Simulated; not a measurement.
# CdTeO4: a trial structure relaxed, part 2 of 3

The task: take a trial cell of CdTeO4 to zero force and stress.

DFT PBE, scalar-relativistic, plane waves, PAW. Earlier steps stand in the parts before.

### Step 3. Coarse relaxation

Input file input.yaml:

```yaml
crystal:
  lattice:
    - [4.60483094, 0.0, 0.0]
    - [-2.30241547, 3.98790057, 0.0]
    - [0.0, 0.0, 5.46462892]
  atoms:
    - { symbol: Cd, position: [0.0, 0.0, 0.5] }
    - { symbol: Te, position: [0.0, 0.0, 0.0] }
    - { symbol: O, position: [0.33333333, 0.66666667, 0.82312143] }
    - { symbol: O, position: [0.66666667, 0.33333333, 0.82312143] }
    - { symbol: O, position: [0.66666667, 0.33333333, 0.17687857] }
    - { symbol: O, position: [0.33333333, 0.66666667, 0.17687857] }
basis:
  ecutwfc: 420
kpoints:
  mp_grid: { grid: [6, 6, 4] }
hamiltonian:
  xc: pbe
scf:
  occupations: { method: gaussian, width: 0.1 }
  lower_state_search: "off"
output:
  forces: true
  stress: true
  eigenvalues: true
relax:
  adjacent_minimum: "off"
  f_tol: 0.04
  max_steps: 70
  cell: { stress_tol: 0.4 }
```

Started as:

```
$ dft run input.yaml --threads 1 --pin off --max-ram 2560MiB --backend cpu --events-out ev --progress --plain --runs-dir out
```

Output:

```text
Warning: RAYON_NUM_THREADS=1 ignored (pool sized by the plan → 1); use --threads N
Engine: dft, x86_64-unknown-linux-gnu
Pseudopotentials: kind: paw
Pseudopotential: Cd, paw, valence charge 20, recommended cutoff 420 eV (normal), Cd.paw
Pseudopotential: Te, paw, valence charge 16, recommended cutoff 420 eV (normal), Te.paw
Pseudopotential: O, paw, valence charge 6, recommended cutoff 420 eV (normal), O.paw
Functional definition: PBE
  parameter kappa = 0.804
  parameter beta = 0.06672455060314922
  exchange = pbe_x(kappa = kappa, mu = beta*pi^2/3)
  correlation = pbe_c(beta = beta)
Crystal: 6 atoms, lattice volume = 100.350 Å³
Basis set: ecut = 420 eV, 1969 PW (Γ), exchange–correlation on 64×64×80 points (8 copies of the dense FFT grid, shifted against one another)
Bands: 36, of which v1, the nominal top of the filled ones, is band 30 counted from 1 (29 counted from 0)
Symmetry: 24 space group operations
Space group: P6/mmm (ITA 191), of the structure as read, at distance tolerance 4.6e-5 Å
k-points: 21 of 144
Non-local potential: Cd, projectors of the file, l = 0: 3, l = 1: 2, l = 2: 2, l = 3: 1
Non-local potential: Te, projectors of the file, l = 0: 2, l = 1: 2, l = 2: 2, l = 3: 2
Non-local potential: O, projectors of the file, l = 0: 2, l = 1: 2, l = 2: 1
PAW form: soft (Blöchl's): semilocal exchange-correlation on the pseudo side does not see the compensation charge
PAW one-centre angular grid: Cd, 590 points (default); XC on 64 Gauss nodes
PAW one-centre angular grid: Te, 590 points (default); XC on 64 Gauss nodes
PAW one-centre angular grid: O, 110 points (default); XC on 64 Gauss nodes
Initial density: superposition of atomic densities (neutral atoms: chi_scale 0, normalization atom), corrected by the library's trained network
Initial wavefunctions: pseudopotential atomic-orbital guess
Functional: x = pbe(κ = 0.804, μ = 0.2195149727645171), c = pbe(β = 0.06672455060314922)
SCF iter   1: F=—  HF=-17488.384698 eV  |F-HF|=—  |Δ(HF+E_count)|=         —  Δρ=1.22e-2  dr2=2.52e-1  ethr=1.77e-3  ⟨swp⟩=6.9  Hψ=3002  notcnv=0
preconditioner: auto → LDOS  [metal: Δε(μ)=0.037 eV  Ē_g=8.851 eV  σ=0.100 eV  W_gap=0.21  n_scr=22 (ndim 8)  ℏωp=24.0 eV  f_vac=0.072  D(μ)=7.79/eV (n_scr^D=84)  β→1.0]
SCF iter   2: F=—  HF=-17488.348970 eV  |F-HF|=—  |Δ(HF+E_count)|=   3.57e-2  Δρ=3.39e-3  dr2=7.93e-3  ethr=4.20e-4  ⟨swp⟩=2.0  Hψ=1069  notcnv=0  defer=14
SCF iter   3: F=—  HF=-17488.348398 eV  |F-HF|=—  |Δ(HF+E_count)|=   5.71e-4  Δρ=1.18e-3  dr2=2.19e-3  ethr=1.32e-5  ⟨swp⟩=2.0  Hψ=1237  notcnv=0  defer=14
SCF iter   4: F=—  HF=-17488.348093 eV  |F-HF|=—  |Δ(HF+E_count)|=   3.05e-4  Δρ=5.27e-4  dr2=3.46e-4  ethr=3.65e-6  ⟨swp⟩=2.6  Hψ=1228  notcnv=0  defer=14
SCF iter   5: F=—  HF=-17488.348044 eV  |F-HF|=—  |Δ(HF+E_count)|=   4.87e-5  Δρ=1.24e-4  dr2=2.22e-5  ethr=5.77e-7  ⟨swp⟩=2.1  Hψ=957  notcnv=0  defer=14
SCF iter   6: F=—  HF=-17488.347817 eV  |F-HF|=—  |Δ(HF+E_count)|=   2.27e-4  Δρ=5.01e-5  dr2=1.83e-6  ethr=3.69e-8  ⟨swp⟩=2.0  Hψ=1286  notcnv=0  defer=14
SCF iter   7: F=-17488.347817 eV  HF=-17488.347817 eV  |F-HF|=4.14e-9  |Δ(HF+E_count)|=   4.58e-8  Δρ=1.01e-5  dr2=7.61e-8  ethr=1.67e-10  ⟨swp⟩=6.9  Hψ=3686  notcnv=0
SCF 1 converged in 7 iterations: F = -17488.347817 eV  dr2 = 7.61e-8
relax step   1: F+E_penalty+E_count = -17488.34781743 eV  Δ(F+E_penalty+E_count) = +0.000e0 eV  max|allowed force component| = 2.153e0 eV/Å  Δτ_max = 0.0000 Å  P = -12.447 GPa  Ω = 100.350 Å³  (7 SCF iters, dr2 threshold 1.00e-7 eV, accepted)
Crystal: 6 atoms, lattice volume = 90.624 Å³
Basis set: ecut = 420 eV, 1801 PW (Γ), exchange–correlation on 64×64×80 points (8 copies of the dense FFT grid, shifted against one another)
Initial density: handed on by an earlier stage of this run
Initial wavefunctions: those handed on with the density
iter 1 solved again at ethr=1.10e-3 eV; its pass at ethr=3.10e-3 eV (dr2=6.57e-1 eV) is discarded
SCF iter   1: F=—  HF=-17489.877500 eV  |F-HF|=—  |Δ(HF+E_count)|=         —  Δρ=3.14e-2  dr2=6.54e-1  ethr=1.10e-3  ⟨swp⟩=1.0  Hψ=3622  notcnv=0
preconditioner: auto → LDOS  [metal: Δε(μ)=0.007 eV  Ē_g=9.651 eV  σ=0.100 eV  W_gap=0.04  n_scr=22 (ndim 8)  ℏωp=25.3 eV  f_vac=0.069  D(μ)=4.73/eV (n_scr^D=40)  β→1.0]
SCF iter   2: F=—  HF=-17489.885146 eV  |F-HF|=—  |Δ(HF+E_count)|=   7.65e-3  Δρ=2.22e-2  dr2=1.11e0  ethr=1.09e-3  ⟨swp⟩=3.0  Hψ=1425  notcnv=0
SCF iter   3: F=—  HF=-17489.707585 eV  |F-HF|=—  |Δ(HF+E_count)|=   1.78e-1  Δρ=5.95e-3  dr2=4.89e-2  ethr=1.09e-3  ⟨swp⟩=2.7  Hψ=1384  notcnv=0  defer=18
SCF iter   4: F=—  HF=-17489.699088 eV  |F-HF|=—  |Δ(HF+E_count)|=   8.50e-3  Δρ=2.19e-3  dr2=9.42e-3  ethr=8.15e-5  ⟨swp⟩=1.9  Hψ=998  notcnv=0  defer=18
SCF iter   5: F=—  HF=-17489.697631 eV  |F-HF|=—  |Δ(HF+E_count)|=   1.46e-3  Δρ=9.96e-4  dr2=1.27e-3  ethr=1.57e-5  ⟨swp⟩=2.0  Hψ=812  notcnv=0  defer=18
SCF iter   6: F=—  HF=-17489.697369 eV  |F-HF|=—  |Δ(HF+E_count)|=   2.62e-4  Δρ=1.88e-4  dr2=1.57e-5  ethr=2.11e-6  ⟨swp⟩=2.0  Hψ=1053  notcnv=0  defer=18
SCF iter   7: F=—  HF=-17489.697276 eV  |F-HF|=—  |Δ(HF+E_count)|=   9.32e-5  Δρ=5.74e-5  dr2=2.86e-6  ethr=2.62e-8  ⟨swp⟩=2.0  Hψ=1148  notcnv=0  defer=18
SCF iter   8: F=-17489.697276 eV  HF=-17489.697276 eV  |F-HF|=3.78e-8  |Δ(HF+E_count)|=   1.36e-7  Δρ=1.64e-5  dr2=1.18e-7  ethr=1.00e-9  ⟨swp⟩=9.9  Hψ=3233  notcnv=0
SCF 2 converged in 8 iterations: F = -17489.697276 eV  dr2 = 1.18e-7
relax step   2: F+E_penalty+E_count = -17489.69727612 eV  Δ(F+E_penalty+E_count) = -1.349e0 eV  max|allowed force component| = 2.337e0 eV/Å  Δτ_max = 0.0776 Å  P = -6.270 GPa  Ω = 90.624 Å³  energy of the carried Pulay correction = +3.290e-2 eV  (8 SCF iters, dr2 threshold 6.00e-7 eV, accepted)
Crystal: 6 atoms, lattice volume = 85.600 Å³
Basis set: ecut = 420 eV, 1657 PW (Γ), exchange–correlation on 64×64×80 points (8 copies of the dense FFT grid, shifted against one another)
SCF iter   1: F=—  HF=-17490.644343 eV  |F-HF|=—  |Δ(HF+E_count)|=         —  Δρ=7.22e-2  dr2=1.95e0  ethr=3.10e-3  ⟨swp⟩=6.6  Hψ=2718  notcnv=0
preconditioner: auto → LDOS  [metal: Δε(μ)=0.028 eV  Ē_g=11.504 eV  σ=0.100 eV  W_gap=0.16  n_scr=22 (ndim 8)  ℏωp=26.0 eV  f_vac=0.106  D(μ)=5.57/eV (n_scr^D=58)  β→1.0]
SCF iter   2: F=—  HF=-17490.487678 eV  |F-HF|=—  |Δ(HF+E_count)|=   1.57e-1  Δρ=2.46e-2  dr2=7.16e-1  ethr=3.10e-3  ⟨swp⟩=2.7  Hψ=1514  notcnv=0  defer=20
SCF iter   3: F=—  HF=-17490.297180 eV  |F-HF|=—  |Δ(HF+E_count)|=   1.90e-1  Δρ=7.06e-3  dr2=3.36e-2  ethr=1.19e-3  ⟨swp⟩=2.7  Hψ=1348  notcnv=0  defer=20
SCF iter   4: F=—  HF=-17490.289668 eV  |F-HF|=—  |Δ(HF+E_count)|=   7.51e-3  Δρ=2.37e-3  dr2=3.77e-3  ethr=5.60e-5  ⟨swp⟩=2.0  Hψ=1613  notcnv=0  defer=18
SCF iter   5: F=—  HF=-17490.289229 eV  |F-HF|=—  |Δ(HF+E_count)|=   4.40e-4  Δρ=7.71e-4  dr2=7.73e-4  ethr=6.28e-6  ⟨swp⟩=2.0  Hψ=1272  notcnv=0  defer=18
SCF iter   6: F=—  HF=-17490.289234 eV  |F-HF|=—  |Δ(HF+E_count)|=   5.19e-6  Δρ=2.95e-4  dr2=1.08e-4  ethr=1.29e-6  ⟨swp⟩=1.1  Hψ=744  notcnv=0  defer=18
SCF iter   7: F=—  HF=-17490.289212 eV  |F-HF|=—  |Δ(HF+E_count)|=   2.20e-5  Δρ=4.93e-5  dr2=3.42e-6  ethr=1.80e-7  ⟨swp⟩=1.0  Hψ=737  notcnv=0  defer=18
SCF iter   8: F=-17490.289212 eV  HF=-17490.289212 eV  |F-HF|=5.06e-9  |Δ(HF+E_count)|=   4.67e-8  Δρ=9.24e-6  dr2=5.38e-8  ethr=1.00e-9  ⟨swp⟩=10.0  Hψ=3397  notcnv=0
SCF 3 converged in 8 iterations: F = -17490.289212 eV  dr2 = 5.38e-8
relax step   3: F+E_penalty+E_count = -17490.28921196 eV  Δ(F+E_penalty+E_count) = -5.919e-1 eV  max|allowed force component| = 2.617e0 eV/Å  Δτ_max = 0.1982 Å  P = +13.419 GPa  Ω = 85.600 Å³  energy of the carried Pulay correction = +5.124e-2 eV  (8 SCF iters, dr2 threshold 6.00e-7 eV, accepted)
[... from here on, the SCF cycles and remarks between the steps are left out ...]
relax step   4: F+E_penalty+E_count = -17490.73940878 eV  Δ(F+E_penalty+E_count) = -4.502e-1 eV  max|allowed force component| = 1.289e0 eV/Å  Δτ_max = 0.0731 Å  P = -0.709 GPa  Ω = 88.902 Å³  energy of the carried Pulay correction = +3.907e-2 eV  (7 SCF iters, dr2 threshold 6.00e-7 eV, accepted)
relax step   5: F+E_penalty+E_count = -17491.00113650 eV  Δ(F+E_penalty+E_count) = -2.617e-1 eV  max|allowed force component| = 5.668e-1 eV/Å  Δτ_max = 0.0598 Å  P = +1.518 GPa  Ω = 90.197 Å³  energy of the carried Pulay correction = +3.442e-2 eV  (7 SCF iters, dr2 threshold 6.00e-7 eV, accepted)
relax step   6: F+E_penalty+E_count = -17491.07140923 eV  Δ(F+E_penalty+E_count) = -7.027e-2 eV  max|allowed force component| = 9.783e-1 eV/Å  Δτ_max = 0.0640 Å  P = +3.329 GPa  Ω = 93.831 Å³  energy of the carried Pulay correction = +2.168e-2 eV  (6 SCF iters, dr2 threshold 6.00e-7 eV, accepted)
relax step   7: F+E_penalty+E_count = -17491.12901562 eV  Δ(F+E_penalty+E_count) = -5.761e-2 eV  max|allowed force component| = 1.717e-2 eV/Å  Δτ_max = 0.0112 Å  P = +1.308 GPa  Ω = 96.387 Å³  energy of the carried Pulay correction = +1.301e-2 eV  (6 SCF iters, dr2 threshold 6.00e-7 eV, accepted)
relax step   8: F+E_penalty+E_count = -17491.12944999 eV  Δ(F+E_penalty+E_count) = -4.344e-4 eV  max|allowed force component| = 8.819e-2 eV/Å  Δτ_max = 0.0022 Å  P = -0.658 GPa  Ω = 98.337 Å³  energy of the carried Pulay correction = +6.546e-3 eV  (6 SCF iters, dr2 threshold 6.00e-7 eV, accepted)
relax step   9: F+E_penalty+E_count = -17491.13289504 eV  Δ(F+E_penalty+E_count) = -3.445e-3 eV  max|allowed force component| = 7.324e-3 eV/Å  Δτ_max = 0.0025 Å  P = -0.011 GPa  Ω = 97.848 Å³  energy of the carried Pulay correction = +8.155e-3 eV  (5 SCF iters, dr2 threshold 6.00e-7 eV, accepted)
relax step  10: F+E_penalty+E_count = -17491.19518752 eV  Δ(F+E_penalty+E_count) = -6.229e-2 eV  max|allowed force component| = 9.562e-2 eV/Å  Δτ_max = 0.0000 Å  P = +0.755 GPa  Ω = 97.848 Å³  stress off target by 2.49e0 GPa  SCF on the basis re-selected at this cell (its energy is not comparable with the rows above)  (7 SCF iters)
relax step  11: F+E_penalty+E_count = -17491.21844066 eV  Δ(F+E_penalty+E_count) = -2.325e-2 eV  max|allowed force component| = 1.991e-2 eV/Å  Δτ_max = 0.0173 Å  P = +0.399 GPa  Ω = 100.269 Å³  energy of the carried Pulay correction = -4.897e-3 eV  (6 SCF iters, dr2 threshold 6.00e-7 eV, accepted)
relax step  12: F+E_penalty+E_count = -17491.22265058 eV  Δ(F+E_penalty+E_count) = -4.210e-3 eV  max|allowed force component| = 9.782e-2 eV/Å  Δτ_max = 0.0212 Å  P = +0.167 GPa  Ω = 103.218 Å³  energy of the carried Pulay correction = -1.125e-2 eV  (6 SCF iters, dr2 threshold 6.00e-7 eV, accepted)
relax step  13: F+E_penalty+E_count = -17491.22269724 eV  Δ(F+E_penalty+E_count) = -4.666e-5 eV  max|allowed force component| = 6.589e-3 eV/Å  Δτ_max = 0.0013 Å  P = +0.005 GPa  Ω = 103.614 Å³  energy of the carried Pulay correction = -1.191e-2 eV  (5 SCF iters, dr2 threshold 6.00e-7 eV, accepted)
relax step  14: F+E_penalty+E_count = -17491.24420913 eV  Δ(F+E_penalty+E_count) = -2.151e-2 eV  max|allowed force component| = 1.456e-2 eV/Å  Δτ_max = 0.0000 Å  P = +0.339 GPa  Ω = 103.614 Å³  stress off target by 6.37e-1 GPa  SCF on the basis re-selected at this cell (its energy is not comparable with the rows above)  (6 SCF iters)
relax step  15: F+E_penalty+E_count = -17491.24432187 eV  Δ(F+E_penalty+E_count) = -1.127e-4 eV  max|allowed force component| = 2.866e-2 eV/Å  Δτ_max = 0.0124 Å  P = +0.200 GPa  Ω = 105.655 Å³  energy of the carried Pulay correction = -4.775e-3 eV  (6 SCF iters, dr2 threshold 6.00e-7 eV, accepted)
relax step  16: F+E_penalty+E_count = -17491.24200481 eV  Δ(F+E_penalty+E_count) = +2.317e-3 eV  max|allowed force component| = 7.334e-3 eV/Å  Δτ_max = 0.0059 Å  P = +0.012 GPa  Ω = 106.834 Å³  energy of the carried Pulay correction = -7.932e-3 eV  (7 SCF iters, accepted)
iter 1 solved again at ethr=1.28e-7 eV; its pass at ethr=3.10e-3 eV (dr2=7.65e-5 eV) is discarded
SCF iter   1: F=—  HF=-17491.250398 eV  |F-HF|=—  |Δ(HF+E_count)|=         —  Δρ=2.91e-4  dr2=9.59e-6  ethr=1.28e-7  ⟨swp⟩=3.6  Hψ=4928  notcnv=0
preconditioner: auto → LDOS  [insulator: Δε(μ)=0.100 eV  Ē_g=10.470 eV  σ=0.100 eV  W_gap=0.52  n_scr=34 (ndim 8)  ℏωp=23.3 eV  f_vac=0.174  D(μ)=2.10/eV (n_scr^D=10)  ε∞_Penn≈5.9  β→1.0]
SCF iter   2: F=—  HF=-17491.251244 eV  |F-HF|=—  |Δ(HF+E_count)|=   8.46e-4  Δρ=9.47e-5  dr2=7.75e-6  ethr=1.60e-8  ⟨swp⟩=2.0  Hψ=1201  notcnv=0
SCF iter   3: F=—  HF=-17491.251240 eV  |F-HF|=—  |Δ(HF+E_count)|=   4.39e-6  Δρ=2.70e-5  dr2=9.03e-7  ethr=1.29e-8  ⟨swp⟩=2.0  Hψ=1156  notcnv=0
SCF iter   4: F=—  HF=-17491.251231 eV  |F-HF|=—  |Δ(HF+E_count)|=   9.17e-6  Δρ=7.53e-6  dr2=4.33e-8  ethr=1.50e-9  ⟨swp⟩=2.0  Hψ=1066  notcnv=0
SCF iter   5: F=-17491.251231 eV  HF=-17491.251231 eV  |F-HF|=3.53e-9  |Δ(HF+E_count)|=   4.39e-8  Δρ=1.50e-6  dr2=1.22e-9  ethr=6.40e-12  ⟨swp⟩=4.0  Hψ=3523  notcnv=0
SCF 17 converged in 5 iterations: F = -17491.251231 eV  dr2 = 1.22e-9
relax step  17: F+E_penalty+E_count = -17491.25123079 eV  Δ(F+E_penalty+E_count) = -9.226e-3 eV  max|allowed force component| = 1.318e-2 eV/Å  Δτ_max = 0.0000 Å  P = +0.069 GPa  Ω = 106.834 Å³  stress off target by 2.18e-1 GPa  SCF on the basis re-selected at this cell (its energy is not comparable with the rows above)  (5 SCF iters)
basis re-selected at this cell: Δ(F+E_penalty+E_count) = -9.226e-3 eV, ΔP = +0.057 GPa vs the last step (what re-selecting the basis moved, of the pressure what is left beyond the Pulay correction that the steps carried, after the strain that the cell walked since its last selection, with what the two solves' SCF thresholds leave and, on support functions, any second-order correction that the steps lacked; it is no measure of the basis error at this ecutwfc). This SCF's stress stands 2.18e-1 GPa from its target on what of the cell is left free (relax.cell.stress_tol is 4.00e-1 GPa) and its largest allowed force component is 1.32e-2 eV/Å (relax.f_tol is 4.00e-2 eV/Å): within both
SCF converged after 5 iterations
Free energy (F): -17491.251231 eV
Harris-Foulkes:  -17491.251231 eV  (|F-HF|=3.53e-9)
Internal energy: -17491.240746 eV  (E = F + TS)
E sigma→0 (E₀):  -17491.245989 eV
Entropy (-TS):   -0.010484 eV (-1.747 meV/atom)
Fermi energy:    6.938706 eV
--- Per-component energies (eV) ---
  E_band       = -908.695932
  E_kinetic    = 1374.283549
  E_local      = -7228.769606  (includes V_loc(G=0)·N_el)
  E_nonlocal   = -86.114436
  E_hartree    = 3391.686903
  E_xc         = -591.144837
  E_vxc        = -695.352901  (∫ρ·V_xc dr)
  E_paw        = -9371.925208  (= ΣΔE_a)
  E_vpaw       = -1056.127420  (= ΣTr[D̂ρ^β])
  E_aug_tail   = 0.009235  (compensation charges beyond the density's cutoff)
  E_ewald      = -4979.266347
  E_smearing   = -0.010484  (= −TS)
  E_closure    = 0.000000  (closes the sum)
  Σ components = -17491.251231   (vs F -17491.251231, Δ=0.00e0)
--- Forces (eV/Å), atoms counted from 1 ---
  atom   1  Cd    -0.00000000     0.00000000     0.00000000
  atom   2  Te    -0.00000000     0.00000000     0.00000000
  atom   3  O     -0.00000000    -0.00000000    -0.01317931
  atom   4  O     -0.00000000     0.00000000    -0.01317931
  atom   5  O     -0.00000000     0.00000000     0.01317931
  atom   6  O     -0.00000000    -0.00000000     0.01317931
  max |Σ_I F_I| component: 1.11e-16 eV/Å
--- Stress (GPa, compression-positive) ---
       -0.005243      -0.000000      -0.000000
        0.000000      -0.005243       0.000000
       -0.000000       0.000000       0.218485
  P = ⅓ Tr σ = 0.0693 GPa (0.693 kbar)
--- Band table (eV; the first three rows and the last of 21) ---
  k-point 0: bands = ["-94.8024", "-55.8689", "-55.8585", "-55.8585", "-32.9490", "-32.9490", "-32.7336", "-32.7336", "-32.6896", "-16.6291", "-14.5581", "-9.7750", "-7.9026", "-4.0929", "-0.7329", "-0.6887", "-0.6887", "-0.6421", "-0.6421", "-0.2187", "-0.1502", "-0.1502", "0.6605", "0.6605", "1.1920", "4.1359", "4.1359", "4.4643", "4.8399", "6.0242", "6.0242", "8.8883", "9.2066", "9.2066", "10.6784", "12.6629"]
  k-point 1: bands = ["-94.8024", "-55.8689", "-55.8585", "-55.8585", "-32.9490", "-32.9490", "-32.7336", "-32.7336", "-32.6896", "-16.6290", "-14.5581", "-9.7762", "-7.9027", "-4.0855", "-0.7490", "-0.6869", "-0.6869", "-0.6453", "-0.6453", "-0.1869", "-0.1524", "-0.1524", "0.6661", "0.6661", "1.1931", "3.8066", "4.1366", "4.1366", "5.6685", "6.0182", "6.0182", "9.1070", "9.2088", "9.2088", "10.6668", "11.5231"]
  k-point 2: bands = ["-94.8024", "-55.8689", "-55.8585", "-55.8585", "-32.9490", "-32.9490", "-32.7336", "-32.7336", "-32.6896", "-16.6290", "-14.5581", "-9.7774", "-7.9028", "-4.0781", "-0.7652", "-0.6852", "-0.6852", "-0.6484", "-0.6484", "-0.1546", "-0.1546", "-0.1538", "0.6715", "0.6715", "1.1938", "3.4943", "4.1369", "4.1369", "6.0113", "6.0113", "6.1695", "9.2107", "9.2107", "9.9276", "10.0117", "10.6540"]
  k-point 20: bands = ["-94.8024", "-55.8689", "-55.8587", "-55.8587", "-32.9484", "-32.9484", "-32.7345", "-32.7345", "-32.6864", "-15.5529", "-15.5529", "-8.8487", "-8.8487", "-6.5844", "-0.7322", "-0.7233", "-0.7233", "-0.6419", "-0.6419", "-0.0461", "-0.0461", "0.7138", "0.7138", "1.6647", "2.2134", "3.5969", "5.1039", "5.1039", "6.3099", "6.9856", "8.2048", "8.9308", "8.9308", "9.0033", "9.0033", "10.8136"]
--- Relaxed structure (14 steps of the walk, 14 accepted, 3 SCFs on fresh bases) ---
  F+E_penalty+E_count = -17491.25123079 eV   max|allowed force component| = 1.318e-2 eV/Å   (the final SCF, on the basis selected at the relaxed cell)
  cell:  # Å, volume = 106.8342 Å³
    - [4.150894361397417, 4.45305505979591e-33, -1.272301445655974e-33]
    - [-2.0754471806987085, 3.5947799653957477, 3.5009486931733104e-33]
    - [-1.2078889095592736e-33, 3.925638956067639e-33, 7.159727611349831]
  atoms:
    - { symbol: Cd, position: [-4.2777007029723466e-33, -1.8244525443763865e-34, 0.5] }
    - { symbol: Te, position: [3.881728985466158e-34, 1.0732073790449596e-35, 1.5210944379590559e-18] }
    - { symbol: O, position: [0.3333333333333333, 0.6666666666666666, 0.8956059193265383] }
    - { symbol: O, position: [0.6666666666666666, 0.3333333333333333, 0.8956059193265383] }
    - { symbol: O, position: [0.6666666666666666, 0.3333333333333333, 0.10439408067346147] }
    - { symbol: O, position: [0.3333333333333333, 0.6666666666666666, 0.10439408067346147] }
```

It took 2.5 min on 1 thread of Intel Xeon at 2.50GHz (Skylake/Cascade Lake), shared host; peak memory 0.44 GiB.

Step by step:

| step | E - E(step 1) (eV/cell) | largest force component (eV/Å) | pressure (GPa) | volume (Å³) |
| --- | --- | --- | --- | --- |
| 1 | 0.0000 | 2.1529 | -12.45 | 100.35 |
| 2 | -1.3495 | 2.3369 | -6.27 | 90.62 |
| 3 | -1.9414 | 2.6174 | 13.42 | 85.60 |
| 4 | -2.3916 | 1.2892 | -0.71 | 88.90 |
| 5 | -2.6533 | 0.5668 | 1.52 | 90.20 |
| 6 | -2.7236 | 0.9783 | 3.33 | 93.83 |
| 7 | -2.7812 | 0.0172 | 1.31 | 96.39 |
| 8 | -2.7816 | 0.0882 | -0.66 | 98.34 |
| 9 | -2.7851 | 0.0073 | -0.01 | 97.85 |
| 10 | -2.8474 | 0.0956 | 0.76 | 97.85 |
| 11 | -2.8706 | 0.0199 | 0.40 | 100.27 |
| 12 | -2.8748 | 0.0978 | 0.17 | 103.22 |
| 13 | -2.8749 | 0.0066 | 0.01 | 103.61 |
| 14 | -2.8964 | 0.0146 | 0.34 | 103.61 |
| 15 | -2.8965 | 0.0287 | 0.20 | 105.65 |
| 16 | -2.8942 | 0.0073 | 0.01 | 106.83 |
| 17 | -2.9034 | 0.0132 | 0.07 | 106.83 |

Step 1 is the start. Steps 10, 14, 17 each repeat the geometry before them on a plane-wave basis chosen anew, so the energy can jump there without any move. The walk judges its steps with a correction for the finite basis (Pulay term) that this column leaves out, so accepted steps can climb here and lower ones be refused.

|  | before | after | change |
| --- | --- | --- | --- |
| a (Å) | 4.605 | 4.151 | -9.9 % |
| b (Å) | 4.605 | 4.151 | -9.9 % |
| c (Å) | 5.465 | 7.160 | +31.0 % |
| volume (Å³/atom) | 16.73 | 17.81 | +6.5 % |
| shortest distance (Å) | 1.933 | 1.495 | -22.7 % |
| space group (0.01 Å) | P6/mmm | P6/mmm | same |

The run keeps the 24 symmetry operations of the start, so it could not have lowered the symmetry.

(Continued in part 3 of 3.)
